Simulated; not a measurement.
# W3N: which structure is lowest, part 4 of 4

2 trial structures of W3N are relaxed, then compared.

DFT PBE, scalar-relativistic, plane waves, PAW.

## 9. Relaxing cell and atoms (candidate B)

input.yaml reads:

```yaml
crystal:
  lattice:
    - [3.8664149305, 0.0, 0.0]
    - [0.0, 3.8664149305, 0.0]
    - [0.0, 0.0, 3.8664149305]
  atoms:
    - { symbol: W, position: [0.0, 0.5, 0.5] }
    - { symbol: W, position: [0.5, 0.0, 0.5] }
    - { symbol: W, position: [0.5, 0.5, 0.0] }
    - { symbol: "N", position: [0.0, 0.0, 0.0] }
basis:
  ecutwfc: 420
kpoints:
  mp_grid: { grid: [12, 12, 12] }
hamiltonian:
  xc: pbe
scf:
  occupations: { method: gaussian, width: 0.1 }
output:
  forces: true
  stress: true
  eigenvalues: true
  write_density: true
  write_potential: true
  elf: true
  volumetric_format: npy
relax:
  adjacent_minimum: "off"
  f_tol: 0.01
  max_steps: 80
  cell: { stress_tol: 0.05 }
```

Run with:

```
$ dft run input.yaml --threads 1 --pin off --max-ram 2560MiB --backend cpu --events-out ev --progress --plain --runs-dir out
```

Standard output:

```text
Warning: RAYON_NUM_THREADS=1 ignored (pool sized by the plan → 1); use --threads N
Engine: dft, x86_64-unknown-linux-gnu
Pseudopotentials: kind: paw
Pseudopotential: W, paw, valence charge 14, recommended cutoff 420 eV (normal), W.paw
Pseudopotential: N, paw, valence charge 5, recommended cutoff 420 eV (normal), N.paw
Functional definition: PBE
  parameter kappa = 0.804
  parameter beta = 0.06672455060314922
  exchange = pbe_x(kappa = kappa, mu = beta*pi^2/3)
  correlation = pbe_c(beta = beta)
Crystal: 4 atoms, lattice volume = 57.800 Å³
Basis set: ecut = 420 eV, 1141 PW (Γ), exchange–correlation on 54×54×54 points (8 copies of the dense FFT grid, shifted against one another)
Bands: 29, of which v1, the nominal top of the filled ones, is band 24 counted from 1 (23 counted from 0)
Symmetry: 48 space group operations
Space group: Pm-3m (ITA 221), of the structure as read, at distance tolerance 3.9e-5 Å
k-points: 84 of 1728
Non-local potential: W, projectors of the file, l = 0: 3, l = 1: 2, l = 2: 2, l = 3: 1
Non-local potential: N, projectors of the file, l = 0: 2, l = 1: 2, l = 2: 1
PAW form: soft (Blöchl's): semilocal exchange-correlation on the pseudo side does not see the compensation charge
PAW one-centre angular grid: W, 590 points (default); XC on 64 Gauss nodes
PAW one-centre angular grid: N, 110 points (default); XC on 64 Gauss nodes
Initial density: superposition of atomic densities (neutral atoms: chi_scale 0, normalization atom), corrected by the library's trained network
Initial wavefunctions: pseudopotential atomic-orbital guess
Functional: x = pbe(κ = 0.804, μ = 0.2195149727645171), c = pbe(β = 0.06672455060314922)
SCF iter   1: F=—  HF=-31532.947235 eV  |F-HF|=—  |Δ(HF+E_count)|=         —  Δρ=1.79e-2  dr2=3.32e-1  ethr=1.77e-3  ⟨swp⟩=4.6  Hψ=9803  notcnv=0
preconditioner: auto → Kerker (q_TF=auto, 2.636 Å⁻¹)  [metal: Δε(μ)=0.048 eV  Ē_g=5.991 eV  σ=0.100 eV  W_gap=0.26  n_scr=18 (ndim 8)  ℏωp=23.4 eV  f_vac=0.000  D(μ)=2.51/eV (n_scr^D=18)]
SCF iter   2: F=—  HF=-31532.908577 eV  |F-HF|=—  |Δ(HF+E_count)|=   3.87e-2  Δρ=8.82e-3  dr2=8.88e-2  ethr=7.07e-4  ⟨swp⟩=1.2  Hψ=3129  notcnv=0  defer=6
SCF iter   3: F=—  HF=-31532.892239 eV  |F-HF|=—  |Δ(HF+E_count)|=   1.63e-2  Δρ=1.58e-3  dr2=2.30e-3  ethr=1.89e-4  ⟨swp⟩=2.0  Hψ=2972  notcnv=0  defer=6
SCF iter   4: F=—  HF=-31532.891640 eV  |F-HF|=—  |Δ(HF+E_count)|=   5.99e-4  Δρ=3.23e-4  dr2=5.16e-5  ethr=4.89e-6  ⟨swp⟩=2.0  Hψ=3233  notcnv=0  defer=6
SCF iter   5: F=—  HF=-31532.891652 eV  |F-HF|=—  |Δ(HF+E_count)|=   1.14e-5  Δρ=4.74e-5  dr2=7.70e-7  ethr=1.10e-7  ⟨swp⟩=2.2  Hψ=3305  notcnv=0  defer=46
SCF iter   6: F=-31532.891652 eV  HF=-31532.891652 eV  |F-HF|=3.97e-9  |Δ(HF+E_count)|=   1.86e-7  Δρ=7.46e-6  dr2=2.43e-8  ethr=2.13e-10  ⟨swp⟩=12.4  Hψ=16687  notcnv=0
SCF 1 converged in 6 iterations: F = -31532.891652 eV  dr2 = 2.43e-8
relax step   1: F+E_penalty+E_count = -31532.89165176 eV  Δ(F+E_penalty+E_count) = +0.000e0 eV  max|allowed force component| = 1.438e-28 eV/Å  Δτ_max = 0.0000 Å  P = +0.231 GPa  Ω = 57.800 Å³  (6 SCF iters, dr2 threshold 1.00e-7 eV, accepted)
Crystal: 4 atoms, lattice volume = 57.964 Å³
Initial density: handed on by an earlier stage of this run
Initial wavefunctions: those handed on with the density
iter 1 solved again at ethr=2.42e-7 eV; its pass at ethr=3.10e-3 eV (dr2=1.14e-4 eV) is discarded
SCF iter   1: F=—  HF=-31532.891336 eV  |F-HF|=—  |Δ(HF+E_count)|=         —  Δρ=2.67e-4  dr2=1.04e-4  ethr=2.42e-7  ⟨swp⟩=2.0  Hψ=12084  notcnv=0
preconditioner: auto → Kerker (q_TF=auto, 2.635 Å⁻¹)  [metal: Δε(μ)=0.006 eV  Ē_g=5.913 eV  σ=0.100 eV  W_gap=0.03  n_scr=18 (ndim 8)  ℏωp=23.4 eV  f_vac=0.000  D(μ)=2.63/eV (n_scr^D=26)]
SCF iter   2: F=—  HF=-31532.891336 eV  |F-HF|=—  |Δ(HF+E_count)|=   7.20e-7  Δρ=1.44e-4  dr2=3.27e-5  ethr=2.22e-7  ⟨swp⟩=1.1  Hψ=2447  notcnv=0
SCF iter   3: F=—  HF=-31532.891328 eV  |F-HF|=—  |Δ(HF+E_count)|=   7.94e-6  Δρ=3.29e-5  dr2=1.44e-6  ethr=6.96e-8  ⟨swp⟩=2.1  Hψ=3023  notcnv=0
iter 4 did not close the SCF: its close was put off for the readings that it lacked (scf_convergence_deferred on its scf_iter line)
SCF iter   4: F=-31532.891327 eV  HF=-31532.891327 eV  |F-HF|=3.69e-9  |Δ(HF+E_count)|=   4.14e-7  Δρ=8.35e-6  dr2=2.56e-8  ethr=3.06e-9  ⟨swp⟩=2.0  Hψ=3033  notcnv=0
iter 5 did not close the SCF: its close was put off for the readings that it lacked (scf_convergence_deferred on its scf_iter line)
SCF iter   5: F=-31532.891327 eV  HF=-31532.891327 eV  |F-HF|=9.82e-11  |Δ(HF+E_count)|=  4.73e-11  Δρ=1.28e-6  dr2=4.91e-10  ethr=5.44e-11  ⟨swp⟩=2.0  Hψ=3375  notcnv=0
SCF iter   6: F=-31532.891327 eV  HF=-31532.891327 eV  |F-HF|=1.46e-11  |Δ(HF+E_count)|=  1.49e-10  Δρ=2.13e-7  dr2=2.20e-11  ethr=1.05e-12  ⟨swp⟩=4.3  Hψ=11986  notcnv=0
SCF 2 converged in 6 iterations: F = -31532.891327 eV  dr2 = 2.20e-11
relax step   2: F+E_penalty+E_count = -31532.89132734 eV  Δ(F+E_penalty+E_count) = +3.244e-4 eV  max|allowed force component| = 1.859e-30 eV/Å  Δτ_max = 0.0000 Å  P = -0.467 GPa  Ω = 57.964 Å³  energy of the carried Pulay correction = -2.025e-4 eV  (6 SCF iters, dr2 threshold 1.33e-7 eV, rejected (line search))
Crystal: 4 atoms, lattice volume = 57.854 Å³
iter 1 solved again at ethr=1.07e-7 eV; its pass at ethr=3.10e-3 eV (dr2=5.01e-5 eV) is discarded
SCF iter   1: F=—  HF=-31532.891620 eV  |F-HF|=—  |Δ(HF+E_count)|=         —  Δρ=1.79e-4  dr2=4.62e-5  ethr=1.07e-7  ⟨swp⟩=2.0  Hψ=12082  notcnv=0
preconditioner: auto → Kerker (q_TF=auto, 2.635 Å⁻¹)  [metal: Δε(μ)=0.007 eV  Ē_g=5.922 eV  σ=0.100 eV  W_gap=0.04  n_scr=18 (ndim 8)  ℏωp=23.4 eV  f_vac=0.000  D(μ)=2.62/eV (n_scr^D=26)]
SCF iter   2: F=—  HF=-31532.891631 eV  |F-HF|=—  |Δ(HF+E_count)|=   1.07e-5  Δρ=9.59e-5  dr2=1.43e-5  ethr=9.83e-8  ⟨swp⟩=1.1  Hψ=2454  notcnv=0
SCF iter   3: F=—  HF=-31532.891626 eV  |F-HF|=—  |Δ(HF+E_count)|=   4.50e-6  Δρ=2.21e-5  dr2=6.54e-7  ethr=3.05e-8  ⟨swp⟩=2.1  Hψ=3043  notcnv=0
SCF iter   4: F=—  HF=-31532.891624 eV  |F-HF|=—  |Δ(HF+E_count)|=   2.56e-6  Δρ=5.64e-6  dr2=1.16e-8  ethr=1.39e-9  ⟨swp⟩=2.0  Hψ=3056  notcnv=0
SCF iter   5: F=—  HF=-31532.891624 eV  |F-HF|=—  |Δ(HF+E_count)|=  1.16e-10  Δρ=8.72e-7  dr2=2.25e-10  ethr=2.46e-11  ⟨swp⟩=2.0  Hψ=3370  notcnv=0
SCF iter   6: F=-31532.891624 eV  HF=-31532.891624 eV  |F-HF|=7.28e-12  |Δ(HF+E_count)|=  5.82e-11  Δρ=1.44e-7  dr2=1.07e-11  ethr=1.00e-12  ⟨swp⟩=6.0  Hψ=11096  notcnv=0
SCF 3 converged in 6 iterations: F = -31532.891624 eV  dr2 = 1.07e-11
relax step   3: F+E_penalty+E_count = -31532.89162371 eV  Δ(F+E_penalty+E_count) = +2.805e-5 eV  max|allowed force component| = 4.092e-30 eV/Å  Δτ_max = 0.0000 Å  P = -0.001 GPa  Ω = 57.854 Å³  energy of the carried Pulay correction = -6.690e-5 eV  (6 SCF iters, accepted)
Initial wavefunctions: pseudopotential atomic-orbital guess (no wavefunctions were taken with the density)
iter 1 solved again at ethr=5.85e-9 eV; its pass at ethr=3.10e-3 eV (dr2=2.75e-6 eV) is discarded
SCF iter   1: F=—  HF=-31532.891689 eV  |F-HF|=—  |Δ(HF+E_count)|=         —  Δρ=4.59e-6  dr2=1.86e-9  ethr=5.85e-9  ⟨swp⟩=4.0  Hψ=17705  notcnv=0
SCF iter   2: F=—  HF=-31532.891702 eV  |F-HF|=—  |Δ(HF+E_count)|=   1.31e-5  Δρ=2.19e-6  dr2=5.09e-10  ethr=3.95e-12  ⟨swp⟩=3.0  Hψ=5064  notcnv=0
SCF iter   3: F=—  HF=-31532.891702 eV  |F-HF|=—  |Δ(HF+E_count)|=  7.86e-10  Δρ=4.91e-7  dr2=4.43e-11  ethr=1.08e-12  ⟨swp⟩=2.0  Hψ=3392  notcnv=0
iter 4 did not close the SCF: its close was put off for the readings that it lacked (scf_convergence_deferred on its scf_iter line)
SCF iter   4: F=-31532.891702 eV  HF=-31532.891702 eV  |F-HF|=2.55e-11  |Δ(HF+E_count)|=  2.55e-11  Δρ=1.74e-7  dr2=6.30e-12  ethr=1.00e-12  ⟨swp⟩=1.0  Hψ=2436  notcnv=0
iter 5 did not close the SCF: its close was put off for the readings that it lacked (scf_convergence_deferred on its scf_iter line)
SCF iter   5: F=-31532.891702 eV  HF=-31532.891702 eV  |F-HF|=3.64e-12  |Δ(HF+E_count)|=  3.64e-12  Δρ=2.94e-8  dr2=1.35e-13  ethr=1.00e-12  ⟨swp⟩=1.0  Hψ=2436  notcnv=0
iter 6 did not close the SCF: its close was put off for the readings that it lacked (scf_convergence_deferred on its scf_iter line)
SCF iter   6: F=-31532.891702 eV  HF=-31532.891702 eV  |F-HF|=3.64e-12  |Δ(HF+E_count)|=  1.09e-11  Δρ=4.22e-9  dr2=6.54e-15  ethr=1.00e-12  ⟨swp⟩=1.0  Hψ=2436  notcnv=0
iter 7 did not close the SCF: its close was put off for the readings that it lacked (scf_convergence_deferred on its scf_iter line)
SCF iter   7: F=-31532.891702 eV  HF=-31532.891702 eV  |F-HF|=2.18e-11  |Δ(HF+E_count)|=  7.28e-12  Δρ=1.03e-9  dr2=2.29e-16  ethr=1.00e-12  ⟨swp⟩=1.0  Hψ=2436  notcnv=0
SCF iter   8: F=-31532.891702 eV  HF=-31532.891702 eV  |F-HF|=3.64e-12  |Δ(HF+E_count)|=  1.46e-11  Δρ=5.07e-10  dr2=8.96e-17  ethr=1.00e-12  ⟨swp⟩=2.0  Hψ=5928  notcnv=0
SCF 4 converged in 8 iterations: F = -31532.891702 eV  dr2 = 8.96e-17
relax step   4: F+E_penalty+E_count = -31532.89170195 eV  Δ(F+E_penalty+E_count) = -7.824e-5 eV  max|allowed force component| = 8.176e-30 eV/Å  Δτ_max = 0.0000 Å  P = +0.001 GPa  Ω = 57.854 Å³  stress off target by 5.74e-4 GPa  SCF on the basis re-selected at this cell (its energy is not comparable with the rows above)  (8 SCF iters)
basis re-selected at this cell: Δ(F+E_penalty+E_count) = -7.824e-5 eV, ΔP = +0.001 GPa vs the last step (what re-selecting the basis moved, of the pressure what is left beyond the Pulay correction that the steps carried, after the strain that the cell walked since its last selection, with what the two solves' SCF thresholds leave and, on support functions, any second-order correction that the steps lacked; it is no measure of the basis error at this ecutwfc). This SCF's stress stands 5.74e-4 GPa from its target on what of the cell is left free (relax.cell.stress_tol is 5.00e-2 GPa) and its largest allowed force component is 8.18e-30 eV/Å (relax.f_tol is 1.00e-2 eV/Å): within both
SCF converged after 8 iterations
Free energy (F): -31532.891702 eV
Harris-Foulkes:  -31532.891702 eV  (|F-HF|=3.64e-12)
Internal energy: -31532.878605 eV  (E = F + TS)
E sigma→0 (E₀):  -31532.885153 eV
Entropy (-TS):   -0.013097 eV (-3.274 meV/atom)
Fermi energy:    19.800390 eV
--- Per-component energies (eV) ---
  E_band       = -306.709767
  E_kinetic    = 1469.898913
  E_local      = -2184.729890  (includes V_loc(G=0)·N_el)
  E_nonlocal   = 53.703385
  E_hartree    = 767.463321
  E_xc         = -857.174198
  E_vxc        = -787.928381  (∫ρ·V_xc dr)
  E_paw        = -25813.588107  (= ΣΔE_a)
  E_vpaw       = -392.580350  (= ΣTr[D̂ρ^β])
  E_aug_tail   = -0.000086  (compensation charges beyond the density's cutoff)
  E_ewald      = -4968.451943
  E_smearing   = -0.013097  (= −TS)
  E_closure    = 0.000000  (closes the sum)
  Σ components = -31532.891702   (vs F -31532.891702, Δ=0.00e0)
--- Forces (eV/Å), atoms counted from 1 ---
  atom   1  W     -0.00000000    -0.00000000    -0.00000000
  atom   2  W     -0.00000000    -0.00000000     0.00000000
  atom   3  W      0.00000000    -0.00000000     0.00000000
  atom   4  N      0.00000000     0.00000000     0.00000000
  max |Σ_I F_I| component: 7.54e-30 eV/Å
--- Stress (GPa, compression-positive) ---
        0.000574      -0.000000       0.000000
       -0.000000       0.000574      -0.000000
        0.000000      -0.000000       0.000574
  P = ⅓ Tr σ = 0.0006 GPa (0.006 kbar)
--- Band table (eV; the first three rows and the last of 84) ---
  k-point 0: bands = ["-54.4495", "-54.2671", "-54.2671", "-19.2132", "-19.2132", "-19.2132", "-18.5170", "-18.5170", "-18.5170", "-18.0858", "-18.0858", "-18.0858", "4.7609", "11.7184", "15.2982", "15.2982", "15.2982", "15.3173", "15.3173", "16.5379", "16.5379", "16.5379", "16.6889", "20.9371", "20.9371", "20.9371", "23.3226", "23.3226", "25.0492"]
  k-point 1: bands = ["-54.4467", "-54.2698", "-54.2670", "-19.2026", "-19.2026", "-19.1969", "-18.5207", "-18.5207", "-18.5187", "-18.1080", "-18.0942", "-18.0942", "4.7974", "11.7994", "15.0661", "15.2925", "15.2925", "15.3300", "15.4223", "16.1937", "16.5752", "16.5752", "17.4021", "20.8501", "21.0460", "21.0460", "23.1346", "23.3276", "24.8614"]
  k-point 2: bands = ["-54.4387", "-54.2778", "-54.2670", "-19.1720", "-19.1720", "-19.1487", "-18.5323", "-18.5323", "-18.5232", "-18.1721", "-18.1171", "-18.1171", "4.8995", "12.0169", "14.4868", "15.2571", "15.2571", "15.4207", "15.7304", "16.2991", "16.7248", "16.7248", "18.2229", "20.6134", "21.3417", "21.3417", "22.5864", "23.3278", "23.6165"]
  k-point 83: bands = ["-54.3270", "-54.3270", "-54.3270", "-19.5954", "-19.1201", "-19.1201", "-19.1201", "-18.1376", "-18.1376", "-18.1376", "-18.1101", "-18.1101", "5.2727", "14.3000", "14.3000", "14.3000", "15.6581", "15.6581", "15.6581", "17.9511", "18.3377", "18.3377", "18.3377", "20.4776", "20.4776", "20.4776", "20.5044", "22.0779", "22.0779"]
--- Relaxed structure (3 steps of the walk, 2 accepted, 1 SCFs on fresh bases) ---
  F+E_penalty+E_count = -31532.89170195 eV   max|allowed force component| = 8.176e-30 eV/Å   (the final SCF, on the basis selected at the relaxed cell)
  cell:  # Å, volume = 57.8538 Å³
    - [3.867622087768747, 0.0, 6.419766481290786e-35]
    - [0.0, 3.867622087768747, 0.0]
    - [6.419766481290786e-35, 0.0, 3.867622087768747]
  atoms:
    - { symbol: W, position: [5.672007629522153e-47, 0.5, 0.5] }
    - { symbol: W, position: [0.5, 9.060709271467165e-47, 0.5] }
    - { symbol: W, position: [0.5, 0.5, 1.8896446500351823e-48] }
    - { symbol: N, position: [-3.661151828994854e-46, -7.550591059555965e-48, -5.662943294666978e-48] }
```

It took 16 s on 1 thread of Intel Xeon 6975P-C (Granite Rapids), shared host; peak memory 0.43 GiB.

Relaxation path:

| step | energy from step 1 (eV/cell) | largest force component (eV/Å) | pressure (GPa) | volume (Å³) |
| --- | --- | --- | --- | --- |
| 1 | 0.0000 | 0.0000 | 0.23 | 57.80 |
| 2 | 0.0003 | 0.0000 | -0.47 | 57.96 |
| 3 | 0.0000 | 0.0000 | 0.00 | 57.85 |
| 4 | -0.0001 | 0.0000 | 0.00 | 57.85 |

Step 1 is the start. Step 4 repeats the geometry before it on a plane-wave basis chosen anew for that cell, so its energy need not be comparable with the rows above. Step 2 was tried and not accepted.

|  | before | after | change |
| --- | --- | --- | --- |
| a (Å) | 3.866 | 3.868 | 0.0 % |
| b (Å) | 3.866 | 3.868 | 0.0 % |
| c (Å) | 3.866 | 3.868 | 0.0 % |
| volume (Å³/atom) | 14.45 | 14.46 | +0.1 % |
| shortest distance (Å) | 2.734 | 2.735 | 0.0 % |
| space group (0.01 Å) | Pm-3m | Pm-3m | same |

The run keeps the 48 symmetry operations of the start, so it could not have lowered the symmetry.

Density in a lattice plane of the grid's cell (edges 3.87 and 3.87 Å, at 0.000 of the third edge), which holds W and N.

Ten even steps from ' ' (0.16 e/Å³) to '@' (5.35 e/Å³):
```
****++--..                              ..--++**
++==--::..                              ..::--==
::::....                                  ....::
....                                          ..
                      ......                    
                  ..::------::..                
                ..--++**##**++--..              
              ..--**%%@@@@@@%%**--..            
              ::++%%@@@@%%@@@@%%++::            
            ..--**%%@@%%**%%@@%%**--..          
              ::++%%@@@@%%@@@@%%++::            
              ..--**%%@@@@@@%%**--..            
                ..--++**##**++--..              
                  ..::------::..                
                      ......                    
....                                          ..
::::....                                  ....::
++==--::..                              ..::--==
****++--..                              ..--++**
****++--::                              ::--++**
```
Columns run along the first of these edges and rows up along the second, over one cell in 24 and 20 even steps from the bottom left corner. Atoms in the plane (fractional): W at (0.50, 0.50), N at (1.00, 1.00).

ELF in the same plane.

Ten even steps from '0' (0.00) to '9' (0.82):
```
358998532233333223589985
889997432233333223479998
999975322223332222357999
988653211122222111235688
554432111123432111123445
332221111356765311112223
222221123678887632112222
333222246777677764222233
333322367863136876322333
333332468741014786423333
333322367863136876322333
333222246777677764222233
222221123678887632112222
332221111356765311112223
554432111123432111123445
988653211122222111235688
999975322223332222357999
889997432233333223479998
358998532233333223589985
136998532233333223589963
```
Columns run along the first of these edges and rows up along the second, over one cell in 24 and 20 even steps from the bottom left corner. Atoms in the plane (fractional): W at (0.50, 0.50), N at (1.00, 1.00).

Both are smooth fields of the valence electrons: close to the nuclei they are not physical.

The highest ELF values outside the cores: 0.82 in the shell around N, 0.6 Å from N; 0.49 between the atoms, 1.6 Å from W.

## 10. Results

What follows sums up all 4 parts.

Formation energies count from the elements, computed with the same settings in runs not shown here.

```
candidate                                   start  space group at the end  atoms  volume (Å³/atom)  energy above the lowest (meV/atom)  gap on the mesh (eV)  formation energy (eV/atom)
        A  Ni3Sn (D0_19) type (P6_3/mmc, No. 194)                P6_3/mmc      8             14.43                                 0.0                  0.00                      +1.242
        B      Cu3Au (L1_2) type (Pm-3m, No. 221)                   Pm-3m      4             14.46                               158.4                  0.00                      +1.401
```

In words: A (P6_3/mmc) is lowest, 158 meV/atom under B. Other structures, not tried here, may lie lower. The lowest formation energy here, +1.24 eV/atom, is positive, so the elements lie lower than the structures tried; another structure of the compound can lie lower. Spin-orbit coupling is left out for W. The final runs have no spin polarisation, so no magnetic state was tried and one may lie lower.
